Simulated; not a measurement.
# Si2Ni: relaxing cell and atoms, part 3 of 4

The task, for Si2Ni: 4 runs in a chain (relaxing cell and atoms).

DFT r2SCAN, scalar-relativistic, plane waves, PAW. Earlier steps stand in the parts before.

## Step 4: Relaxing cell and atoms

It takes the final geometry of step 2: the cell is strained.

File input.yaml:

```yaml
crystal:
  lattice:
    - [3.8468382368, 0.0, 0.0]
    - [-1.9234191184, 3.3314596373, 0.0]
    - [0.0, 0.0, 9.2546316907]
  atoms:
    - { symbol: Si, position: [0.6666666667, 0.3333333333, 0.0832816138] }
    - { symbol: Ni, position: [0.0, 0.0, 0.1666666667] }
    - { symbol: Si, position: [0.3333333333, 0.6666666667, 0.2500517196] }
    - { symbol: Si, position: [0.0, 0.0, 0.4166149471] }
    - { symbol: Ni, position: [0.3333333333, 0.6666666667, 0.5] }
    - { symbol: Si, position: [0.6666666667, 0.3333333333, 0.5833850529] }
    - { symbol: Si, position: [0.3333333333, 0.6666666667, 0.7499482804] }
    - { symbol: Ni, position: [0.6666666667, 0.3333333333, 0.8333333333] }
    - { symbol: Si, position: [0.0, 0.0, 0.9167183862] }
scf:
  occupations: { method: methfessel_paxton, width: 0.1 }
output:
  forces: true
  stress: true
  eigenvalues: true
kpoints:
  mp_grid: { grid: [18, 18, 6] }
hamiltonian:
  xc: r2scan
relax:
  f_tol: 0.005
  adjacent_minimum: "off"
  cell: { stress_tol: 0.03, fix: [a, b, alpha, beta, gamma] }
```

Command:

```
> dft run input.yaml --threads 4 --pin off --max-ram 10240MiB --backend cpu --events-out ev --progress --plain --runs-dir out
```

What it wrote:

```text
Warning: RAYON_NUM_THREADS=4 ignored (pool sized by the plan → 4); use --threads N
Engine: dft, x86_64-unknown-linux-gnu
Pseudopotentials: kind: paw
Pseudopotential: Si, paw, valence charge 4, recommended cutoff 500 eV (meta_gga), Si.paw
Pseudopotential: Ni, paw, valence charge 18, recommended cutoff 500 eV (meta_gga), Ni.paw
Functional definition: r2SCAN
  parameter k0 = 0.174
  parameter k1 = 0.065
  parameter a1 = 4.9479
  exchange = r2scan_x(k0 = k0, k1 = k1, a1 = a1)
  correlation = r2scan_c
Crystal: 9 atoms, lattice volume = 118.604 Å³
Basis set: ecut = 500 eV, 2955 PW (Γ), exchange–correlation on 120×120×288 points (64 copies of the dense FFT grid, shifted against one another)
Bands: 48, of which v1, the nominal top of the filled ones, is band 39 counted from 1 (38 counted from 0)
Symmetry: 36 space group operations
Space group: R-3m (ITA 166), of the structure as read, at distance tolerance 4.9e-5 Å
k-points: 202 of 1944
Non-local potential: Si, projectors of the file, l = 0: 2, l = 1: 2, l = 2: 2
Non-local potential: Ni, projectors of the file, l = 0: 3, l = 1: 2, l = 2: 3, l = 3: 1
PAW form: soft (Blöchl's): semilocal exchange-correlation on the pseudo side does not see the compensation charge
PAW frozen core: Si, regenerated for the run's functional (the file was generated under x = pbe(κ = 0.804, μ = 0.2195149727645171), c = pbe(β = 0.06672455060314922))
PAW frozen core: Ni, regenerated for the run's functional (the file was generated under x = pbe(κ = 0.804, μ = 0.2195149727645171), c = pbe(β = 0.06672455060314922))
PAW one-centre angular grid: Si, 302 points (default); XC on 160 Gauss nodes
PAW one-centre angular grid: Ni, 590 points (default); XC on 160 Gauss nodes
Initial density: superposition of atomic densities (neutral atoms: chi_scale 0, normalization atom), corrected by the library's trained network
Initial wavefunctions: pseudopotential atomic-orbital guess
Functional: x = r2scan, c = r2scan; τ floored in thin density (d = 2e-4 eV/Å³)
SCF iter   1: F=—  HF=-21373.199008 eV  |F-HF|=—  |Δ(HF+E_count)|=         —  Δρ=1.64e-2  dr2=3.23e-1  dr2_τ=2.08e-1  ethr=1.77e-3  ⟨swp⟩=8.2  Hψ=42829  notcnv=0  defer=5
preconditioner: auto → Kerker (q_TF=auto, 2.544 Å⁻¹)  [metal: Δε(μ)=0.012 eV  Ē_g=7.981 eV  σ=0.100 eV  W_gap=0.10  n_scr=36 (ndim 8)  ℏωp=25.1 eV  f_vac=0.000  D(μ)=2.59/eV (n_scr^D=10)]
SCF iter   2: F=—  HF=-21373.444135 eV  |F-HF|=—  |Δ(HF+E_count)|=   2.45e-1  S|Δr|=    0.00e0  Δρ=2.05e-2  dr2=2.71e-1  dr2_τ=1.87e-3  ethr=4.15e-4  ⟨swp⟩=2.1  Hψ=18162  notcnv=0  defer=563
SCF iter   3: F=—  HF=-21373.407251 eV  |F-HF|=—  |Δ(HF+E_count)|=   3.69e-2  S|Δr|=    0.00e0  Δρ=4.12e-3  dr2=2.57e-2  dr2_τ=1.08e-4  ethr=3.48e-4  ⟨swp⟩=2.0  Hψ=13820  notcnv=0  defer=563
SCF iter   4: F=—  HF=-21373.403144 eV  |F-HF|=—  |Δ(HF+E_count)|=   4.11e-3  S|Δr|=    0.00e0  Δρ=2.23e-3  dr2=3.57e-3  dr2_τ=2.64e-5  ethr=3.30e-5  ⟨swp⟩=2.6  Hψ=15795  notcnv=0  defer=563
SCF iter   5: F=—  HF=-21373.403339 eV  |F-HF|=—  |Δ(HF+E_count)|=   1.95e-4  S|Δr|=    0.00e0  Δρ=1.63e-3  dr2=2.17e-3  dr2_τ=3.61e-5  ethr=4.58e-6  ⟨swp⟩=2.0  Hψ=14921  notcnv=0  defer=562
SCF iter   6: F=—  HF=-21373.403152 eV  |F-HF|=—  |Δ(HF+E_count)|=   1.87e-4  S|Δr|=    0.00e0  Δρ=4.30e-4  dr2=1.26e-4  dr2_τ=6.71e-7  ethr=2.78e-6  ⟨swp⟩=2.0  Hψ=11862  notcnv=0  defer=562
SCF iter   7: F=—  HF=-21373.403177 eV  |F-HF|=—  |Δ(HF+E_count)|=   2.49e-5  S|Δr|=    0.00e0  Δρ=8.86e-5  dr2=1.03e-5  dr2_τ=7.98e-8  ethr=1.62e-7  ⟨swp⟩=2.4  Hψ=14465  notcnv=0  defer=562
SCF iter   8: F=—  HF=-21373.403176 eV  |F-HF|=—  |Δ(HF+E_count)|=   1.31e-6  S|Δr|=    0.00e0  Δρ=4.08e-5  dr2=1.90e-6  dr2_τ=1.51e-8  ethr=1.32e-8  ⟨swp⟩=2.6  Hψ=16928  notcnv=0  defer=562
SCF iter   9: F=-21373.403176 eV  HF=-21373.403176 eV  |F-HF|=7.85e-9  |Δ(HF+E_count)|=   1.23e-7  S|Δr|=    0.00e0  Δρ=6.52e-6  dr2=2.74e-8  dr2_τ=4.50e-10  ethr=1.28e-10  ⟨swp⟩=11.0  Hψ=49403  notcnv=0
SCF 1 converged in 9 iterations: F = -21373.403176 eV  dr2 = 2.74e-8
relax step   1: F+E_penalty+E_count = -21373.40317585 eV  Δ(F+E_penalty+E_count) = +0.000e0 eV  max|allowed force component| = 1.483e-1 eV/Å  Δτ_max = 0.0000 Å  P = -1.800 GPa  Ω = 118.604 Å³  fix = [a, b, alpha, beta, gamma]  reactions: a -3.462, b -3.462 GPa  (9 SCF iters, dr2 threshold 1.00e-7 eV, accepted)
Crystal: 9 atoms, lattice volume = 118.728 Å³
Initial density: handed on by an earlier stage of this run
Initial wavefunctions: those handed on with the density
iter 1 solved again at ethr=2.16e-7 eV; its pass at ethr=3.10e-3 eV (dr2=1.68e-4 eV) is discarded
SCF iter   1: F=—  HF=-21373.406926 eV  |F-HF|=—  |Δ(HF+E_count)|=         —  Δρ=4.20e-4  dr2=1.67e-4  dr2_τ=1.01e-4  ethr=2.16e-7  ⟨swp⟩=2.6  Hψ=43558  notcnv=0
preconditioner: auto → Kerker (q_TF=auto, 2.544 Å⁻¹)  [metal: Δε(μ)=0.005 eV  Ē_g=7.895 eV  σ=0.100 eV  W_gap=0.04  n_scr=36 (ndim 8)  ℏωp=25.0 eV  f_vac=0.002  D(μ)=2.67/eV (n_scr^D=22)]
SCF iter   2: F=—  HF=-21373.407033 eV  |F-HF|=—  |Δ(HF+E_count)|=   1.07e-4  S|Δr|=    0.00e0  Δρ=2.79e-4  dr2=8.89e-5  dr2_τ=7.87e-7  ethr=2.14e-7  ⟨swp⟩=2.0  Hψ=15094  notcnv=0
SCF iter   3: F=—  HF=-21373.407037 eV  |F-HF|=—  |Δ(HF+E_count)|=   4.55e-6  S|Δr|=    0.00e0  Δρ=4.08e-4  dr2=1.28e-4  dr2_τ=5.59e-7  ethr=1.14e-7  ⟨swp⟩=2.0  Hψ=13889  notcnv=0
SCF iter   4: F=—  HF=-21373.407021 eV  |F-HF|=—  |Δ(HF+E_count)|=   1.58e-5  S|Δr|=    0.00e0  Δρ=3.19e-5  dr2=1.30e-6  dr2_τ=4.63e-8  ethr=1.14e-7  ⟨swp⟩=2.0  Hψ=13174  notcnv=0
SCF iter   5: F=-21373.407022 eV  HF=-21373.407022 eV  |F-HF|=1.81e-8  |Δ(HF+E_count)|=   1.73e-7  S|Δr|=    0.00e0  Δρ=1.10e-5  dr2=1.42e-7  dr2_τ=1.98e-9  ethr=1.15e-9  ⟨swp⟩=6.9  Hψ=42598  notcnv=0
SCF 2 converged in 5 iterations: F = -21373.407022 eV  dr2 = 1.42e-7
relax step   2: F+E_penalty+E_count = -21373.40702157 eV  Δ(F+E_penalty+E_count) = -3.846e-3 eV  max|allowed force component| = 8.752e-2 eV/Å  Δτ_max = 0.0042 Å  P = -1.986 GPa  Ω = 118.728 Å³  energy of the carried Pulay correction = -4.770e-5 eV  fix = [a, b, alpha, beta, gamma]  reactions: a -3.399, b -3.399 GPa  (5 SCF iters, dr2 threshold 9.00e-7 eV, accepted)
Crystal: 9 atoms, lattice volume = 118.871 Å³
iter 1 solved again at ethr=4.23e-7 eV; its pass at ethr=3.10e-3 eV (dr2=3.30e-4 eV) is discarded
SCF iter   1: F=—  HF=-21373.408848 eV  |F-HF|=—  |Δ(HF+E_count)|=         —  Δρ=5.94e-4  dr2=3.30e-4  dr2_τ=1.58e-4  ethr=4.23e-7  ⟨swp⟩=2.7  Hψ=44518  notcnv=0
preconditioner: auto → Kerker (q_TF=auto, 2.543 Å⁻¹)  [metal: Δε(μ)=0.004 eV  Ē_g=7.887 eV  σ=0.100 eV  W_gap=0.03  n_scr=36 (ndim 8)  ℏωp=25.0 eV  f_vac=0.002  D(μ)=2.73/eV (n_scr^D=24)]
SCF iter   2: F=—  HF=-21373.409042 eV  |F-HF|=—  |Δ(HF+E_count)|=   1.95e-4  S|Δr|=    0.00e0  Δρ=3.74e-4  dr2=1.59e-4  dr2_τ=1.58e-6  ethr=4.23e-7  ⟨swp⟩=2.0  Hψ=15073  notcnv=0
SCF iter   3: F=—  HF=-21373.409097 eV  |F-HF|=—  |Δ(HF+E_count)|=   5.44e-5  S|Δr|=    0.00e0  Δρ=8.67e-4  dr2=5.62e-4  dr2_τ=1.86e-6  ethr=2.03e-7  ⟨swp⟩=2.6  Hψ=17830  notcnv=0  recentre
SCF iter   4: F=—  HF=-21373.409028 eV  |F-HF|=—  |Δ(HF+E_count)|=   6.90e-5  S|Δr|=    0.00e0  Δρ=9.31e-5  dr2=1.15e-5  dr2_τ=9.03e-8  ethr=2.03e-7  ⟨swp⟩=2.2  Hψ=14541  notcnv=0
SCF iter   5: F=-21373.409028 eV  HF=-21373.409028 eV  |F-HF|=1.24e-8  |Δ(HF+E_count)|=   1.25e-7  S|Δr|=    0.00e0  Δρ=1.72e-5  dr2=2.83e-7  dr2_τ=4.30e-9  ethr=1.15e-9  ⟨swp⟩=5.6  Hψ=48882  notcnv=0
SCF 3 converged in 5 iterations: F = -21373.409028 eV  dr2 = 2.83e-7
relax step   3: F+E_penalty+E_count = -21373.40902756 eV  Δ(F+E_penalty+E_count) = -2.006e-3 eV  max|allowed force component| = 5.432e-4 eV/Å  Δτ_max = 0.0065 Å  P = -2.193 GPa  Ω = 118.871 Å³  energy of the carried Pulay correction = -1.019e-4 eV  fix = [a, b, alpha, beta, gamma]  reactions: a -3.274, b -3.274 GPa  (5 SCF iters, dr2 threshold 9.00e-7 eV, accepted)
Crystal: 9 atoms, lattice volume = 118.857 Å³
iter 1 solved again at ethr=9.73e-10 eV; its pass at ethr=3.10e-3 eV (dr2=7.59e-7 eV) is discarded
SCF iter   1: F=—  HF=-21373.409033 eV  |F-HF|=—  |Δ(HF+E_count)|=         —  Δρ=3.05e-5  dr2=6.53e-7  dr2_τ=7.37e-7  ethr=9.73e-10  ⟨swp⟩=2.2  Hψ=43523  notcnv=0
preconditioner: auto → Kerker (q_TF=auto, 2.543 Å⁻¹)  [metal: Δε(μ)=0.004 eV  Ē_g=7.888 eV  σ=0.100 eV  W_gap=0.03  n_scr=36 (ndim 8)  ℏωp=25.0 eV  f_vac=0.002  D(μ)=2.73/eV (n_scr^D=24)]
SCF iter   2: F=—  HF=-21373.409035 eV  |F-HF|=—  |Δ(HF+E_count)|=   1.07e-6  S|Δr|=    0.00e0  Δρ=3.55e-5  dr2=9.18e-7  dr2_τ=4.31e-9  ethr=8.37e-10  ⟨swp⟩=2.0  Hψ=17576  notcnv=0
SCF iter   3: F=—  HF=-21373.409034 eV  |F-HF|=—  |Δ(HF+E_count)|=   6.27e-8  S|Δr|=    0.00e0  Δρ=1.44e-5  dr2=1.60e-7  dr2_τ=1.61e-9  ethr=8.37e-10  ⟨swp⟩=2.0  Hψ=13206  notcnv=0
SCF iter   4: F=—  HF=-21373.409035 eV  |F-HF|=—  |Δ(HF+E_count)|=   6.02e-8  S|Δr|=    0.00e0  Δρ=3.70e-6  dr2=1.32e-8  dr2_τ=2.57e-10  ethr=2.05e-10  ⟨swp⟩=2.4  Hψ=14390  notcnv=0
SCF iter   5: F=-21373.409035 eV  HF=-21373.409035 eV  |F-HF|=5.46e-11  |Δ(HF+E_count)|=   4.31e-9  S|Δr|=    0.00e0  Δρ=1.05e-6  dr2=1.50e-9  dr2_τ=1.25e-11  ethr=3.11e-12  ⟨swp⟩=3.3  Hψ=38934  notcnv=0
SCF 4 converged in 5 iterations: F = -21373.409035 eV  dr2 = 1.50e-9
relax step   4: F+E_penalty+E_count = -21373.40903451 eV  Δ(F+E_penalty+E_count) = -6.958e-6 eV  max|allowed force component| = 7.477e-5 eV/Å  Δτ_max = 0.0001 Å  P = -2.175 GPa  Ω = 118.857 Å³  energy of the carried Pulay correction = -9.664e-5 eV  fix = [a, b, alpha, beta, gamma]  reactions: a -3.262, b -3.262 GPa  (5 SCF iters, dr2 threshold 2.43e-9 eV, accepted)
Initial wavefunctions: pseudopotential atomic-orbital guess (no wavefunctions were taken with the density)
iter 1 solved again at ethr=3.79e-6 eV; its pass at ethr=3.10e-3 eV (dr2=2.95e-3 eV) is discarded
SCF iter   1: F=—  HF=-21373.409130 eV  |F-HF|=—  |Δ(HF+E_count)|=         —  Δρ=7.17e-6  dr2=2.07e-8  dr2_τ=1.28e-8  ethr=3.79e-6  ⟨swp⟩=3.0  Hψ=63575  notcnv=0
eigensolver tolerance schedule: the retry pair's looser diagonalisation over-reported the residual by 142523.21 of it (diagonalisation noise at an unbounded share of the residual, at the tolerance the schedule requests for it); recorded, not acted on — ethr = c·dr2/N_el stays at c = 1.0e-1
SCF iter   2: F=—  HF=-21373.409132 eV  |F-HF|=—  |Δ(HF+E_count)|=   2.08e-6  S|Δr|=    0.00e0  Δρ=6.50e-6  dr2=3.35e-8  dr2_τ=5.01e-9  ethr=2.66e-11  ⟨swp⟩=4.0  Hψ=32136  notcnv=0
SCF iter   3: F=—  HF=-21373.409132 eV  |F-HF|=—  |Δ(HF+E_count)|=   8.42e-9  S|Δr|=    0.00e0  Δρ=8.66e-6  dr2=5.09e-8  dr2_τ=3.80e-10  ethr=2.66e-11  ⟨swp⟩=2.0  Hψ=17577  notcnv=0
SCF iter   4: F=—  HF=-21373.409132 eV  |F-HF|=—  |Δ(HF+E_count)|=   6.86e-9  S|Δr|=    0.00e0  Δρ=1.23e-6  dr2=1.08e-9  dr2_τ=2.62e-10  ethr=2.66e-11  ⟨swp⟩=2.3  Hψ=15263  notcnv=0
SCF iter   5: F=—  HF=-21373.409132 eV  |F-HF|=—  |Δ(HF+E_count)|=  2.66e-10  S|Δr|=    0.00e0  Δρ=7.33e-7  dr2=3.30e-10  dr2_τ=3.93e-11  ethr=1.39e-12  ⟨swp⟩=2.1  Hψ=13285  notcnv=0
SCF iter   6: F=-21373.409132 eV  HF=-21373.409132 eV  |F-HF|=7.28e-12  |Δ(HF+E_count)|=  8.00e-11  S|Δr|=    0.00e0  Δρ=1.60e-7  dr2=1.56e-11  dr2_τ=1.84e-12  ethr=1.00e-12  ⟨swp⟩=5.3  Hψ=44679  notcnv=0
the search or the solves at the SCF's close seem to have found levels that the self-consistency loop had missed (the run counts 1). By its estimate they hold under 1e-12 electrons; where the run keeps them, the occupations were computed again with them
SCF 5 converged in 6 iterations: F = -21373.409132 eV  dr2 = 1.56e-11
relax step   5: F+E_penalty+E_count = -21373.40913217 eV  Δ(F+E_penalty+E_count) = -9.765e-5 eV  max|allowed force component| = 7.273e-5 eV/Å  Δτ_max = 0.0000 Å  P = -2.174 GPa  Ω = 118.857 Å³  fix = [a, b, alpha, beta, gamma]  reactions: a -3.262, b -3.262 GPa  stress off target by 1.24e-3 GPa on what of the cell is left free  SCF on the basis re-selected at this cell (its energy is not comparable with the rows above)  (6 SCF iters)
basis re-selected at this cell: Δ(F+E_penalty+E_count) = -9.765e-5 eV, ΔP = +0.001 GPa vs the last step (what re-selecting the basis moved, of the pressure what is left beyond the Pulay correction that the steps carried, after the strain that the cell walked since its last selection, with what the two solves' SCF thresholds leave and, on support functions, any second-order correction that the steps lacked; it is no measure of the basis error at this ecutwfc). This SCF's stress stands 1.24e-3 GPa from its target on what of the cell is left free (relax.cell.stress_tol is 3.00e-2 GPa) and its largest allowed force component is 7.27e-5 eV/Å (relax.f_tol is 5.00e-3 eV/Å): within both
SCF converged after 6 iterations
Stability not checked: this state was not tested for a lower state beside it, because cold or Methfessel-Paxton smearing, or corrected tetrahedra, fill the levels in a way that the test cannot read (fill_not_monotonic; see scf.lower_state_search)
Free energy (F): -21373.409132 eV
Harris-Foulkes:  -21373.409132 eV  (|F-HF|=7.28e-12)
Internal energy: -21373.408488 eV  (E = F + TS)
E sigma→0 (E₀):  -21373.408971 eV
Entropy (-TS):   -0.000644 eV (-0.072 meV/atom)
Fermi energy:    13.269839 eV
--- Per-component energies (eV) ---
  E_band       = -1114.306508
  E_kinetic    = 1110.496907
  E_local      = -14749.676909  (includes V_loc(G=0)·N_el)
  E_nonlocal   = 2044.422517
  E_hartree    = 6392.661935
  E_xc         = -557.349990
  E_vxc        = -670.361531  (∫ρ·V_xc dr)
  E_paw        = -8036.862474  (= ΣΔE_a)
  E_vpaw       = -1675.082161  (= ΣTr[D̂ρ^β])
  E_aug_tail   = 0.000807  (compensation charges beyond the density's cutoff)
  E_vtau       = 40.569788  (kinetic-family band-sum trace: ∫τ·v_τ [+ j·A + Jᵃ·Aᵃ] dr)
  E_ewald      = -7575.742476
  E_core_change = -1.358804  (= ΣΔE_core)
  E_smearing   = -0.000644  (= −TS)
  E_closure    = 0.000000  (closes the sum)
  Σ components = -21373.409132   (vs F -21373.409132, Δ=0.00e0)
--- Forces (eV/Å), atoms counted from 1 ---
  atom   1  Si    -0.00000000    -0.00000000     0.00007273
  atom   2  Ni     0.00000000    -0.00000000     0.00000000
  atom   3  Si     0.00000000     0.00000000    -0.00007273
  atom   4  Si     0.00000000    -0.00000000     0.00007273
  atom   5  Ni     0.00000000     0.00000000     0.00000000
  atom   6  Si    -0.00000000     0.00000000    -0.00007273
  atom   7  Si    -0.00000000    -0.00000000     0.00007273
  atom   8  Ni     0.00000000    -0.00000000    -0.00000000
  atom   9  Si     0.00000000     0.00000000    -0.00007273
  max |Σ_I F_I| component: 1.23e-17 eV/Å
--- Stress (GPa, compression-positive) ---
       -3.261593      -0.000000       0.000000
       -0.000000      -3.261593      -0.000000
        0.000000      -0.000000       0.001238
  P = ⅓ Tr σ = -2.1740 GPa (-21.740 kbar)
--- Band table (eV; the first three rows and the last of 202) ---
  k-point 0: bands = ["-95.1300", "-95.1300", "-95.1300", "-54.0474", "-54.0474", "-54.0474", "-54.0474", "-54.0472", "-54.0472", "-54.0424", "-54.0424", "-54.0415", "-1.3734", "0.3522", "0.3522", "4.9168", "4.9168", "7.7271", "7.7271", "7.7984", "8.0974", "8.0974", "8.0974", "8.0974", "9.4845", "9.4845", "9.4845", "9.4845", "9.5017", "9.5017", "9.9172", "9.9172", "12.2896", "12.2896", "12.2896", "12.2896", "13.2273", "14.8419", "14.8419", "14.9301", "14.9301", "15.0973", "15.2880", "15.2880", "15.2880", "15.2880", "15.4134", "15.4134"]
  k-point 1: bands = ["-95.1300", "-95.1300", "-95.1300", "-54.0474", "-54.0474", "-54.0474", "-54.0474", "-54.0472", "-54.0472", "-54.0425", "-54.0422", "-54.0415", "-1.3242", "-0.1641", "0.9451", "4.1018", "5.6986", "7.7028", "7.7430", "7.7430", "8.0280", "8.0280", "8.1429", "8.1429", "9.4268", "9.4268", "9.4918", "9.4918", "9.5843", "9.5845", "9.5845", "10.4096", "11.9046", "11.9046", "12.7280", "12.7280", "13.2022", "14.3519", "14.5986", "14.5986", "14.6086", "15.0144", "15.1175", "15.1175", "15.5366", "15.5366", "15.7508", "15.7508"]
  k-point 2: bands = ["-95.1300", "-95.1300", "-95.1300", "-54.0475", "-54.0475", "-54.0473", "-54.0473", "-54.0473", "-54.0473", "-54.0426", "-54.0420", "-54.0416", "-1.1770", "-0.5943", "1.5878", "3.3124", "6.4001", "7.4250", "7.7887", "7.7887", "7.9435", "7.9435", "8.1659", "8.1659", "9.3930", "9.4151", "9.4151", "9.4658", "9.4658", "9.6912", "9.6912", "11.0735", "11.6240", "11.6240", "12.7601", "13.1885", "13.1885", "13.9154", "14.1267", "14.1267", "14.3344", "15.0194", "15.0194", "15.1189", "15.8526", "15.8526", "16.0403", "16.1433"]
  k-point 201: bands = ["-95.1300", "-95.1300", "-95.1300", "-54.0480", "-54.0480", "-54.0480", "-54.0478", "-54.0478", "-54.0478", "-54.0420", "-54.0420", "-54.0420", "3.0720", "3.0720", "3.0720", "3.3959", "3.3959", "3.3959", "6.8310", "6.8310", "6.8310", "6.8382", "6.8382", "6.8382", "8.9055", "8.9055", "8.9055", "9.4296", "9.4296", "9.4296", "9.6584", "9.6584", "9.6584", "10.1133", "10.1133", "10.1133", "10.7765", "10.7765", "10.7765", "15.1096", "15.1096", "15.1096", "15.5746", "15.5746", "15.5746", "19.0796", "19.0796", "19.0796"]
--- Relaxed structure (4 steps of the walk, 4 accepted, 1 SCFs on fresh bases) ---
  F+E_penalty+E_count = -21373.40913217 eV   max|allowed force component| = 7.273e-5 eV/Å   (the final SCF, on the basis selected at the relaxed cell)
  cell:  # Å, volume = 118.8566 Å³
    - [3.846838236789528, 1.1304563502047915e-97, 1.5989065332992156e-81]
    - [-1.923419118394764, 3.3314596373090692, -1.3594542830024033e-81]
    - [3.846611207100726e-81, -1.5556553934265738e-81, 9.274381985454857]
  atoms:
    - { symbol: Si, position: [0.6666666666666667, 0.33333333333333337, 0.08444961294875541] }
    - { symbol: Ni, position: [1.8617666761913854e-35, 3.858486949439086e-36, 0.16666666666666666] }
    - { symbol: Si, position: [0.33333333333333337, 0.6666666666666667, 0.24888372038457793] }
    - { symbol: Si, position: [3.6022790493200623e-19, -8.78502762021496e-35, 0.41778294628208873] }
    - { symbol: Ni, position: [0.33333333333333337, 0.6666666666666667, 0.5] }
    - { symbol: Si, position: [0.6666666666666667, 0.33333333333333337, 0.5822170537179111] }
    - { symbol: Si, position: [0.33333333333333337, 0.6666666666666667, 0.751116279615422] }
    - { symbol: Ni, position: [0.6666666666666667, 0.33333333333333337, 0.8333333333333333] }
    - { symbol: Si, position: [-3.6022790493200623e-19, 8.914387298288641e-35, 0.9155503870512447] }
```

It took 78 s on 4 threads of AMD EPYC 9R45 (Zen 5), shared host; peak memory 1.5 GiB.

Relaxation path:

```
step  energy from step 1 (eV/cell)  largest force component (eV/Å)  pressure (GPa)  volume (Å³)
   1                        0.0000                          0.1483           -1.80       118.60
   2                       -0.0038                          0.0875           -1.99       118.73
   3                       -0.0059                          0.0005           -2.19       118.87
   4                       -0.0059                          0.0001           -2.17       118.86
   5                       -0.0060                          0.0001           -2.17       118.86
```

Step 1 is the start. Step 5 repeats the geometry before it on a plane-wave basis chosen anew for that cell, so its energy need not be comparable with the rows above.

|  | before | after | change |
| --- | --- | --- | --- |
| a (Å) | 3.847 | 3.847 | 0.0 % |
| b (Å) | 3.847 | 3.847 | 0.0 % |
| c (Å) | 9.255 | 9.274 | +0.2 % |
| volume (Å³/atom) | 13.18 | 13.21 | +0.2 % |
| shortest distance (Å) | 2.313 | 2.329 | +0.7 % |
| space group (0.01 Å) | R-3m | R-3m | same |

The run keeps the 36 symmetry operations of the start, so it could not have lowered the symmetry.

[end of part 3 of 4]
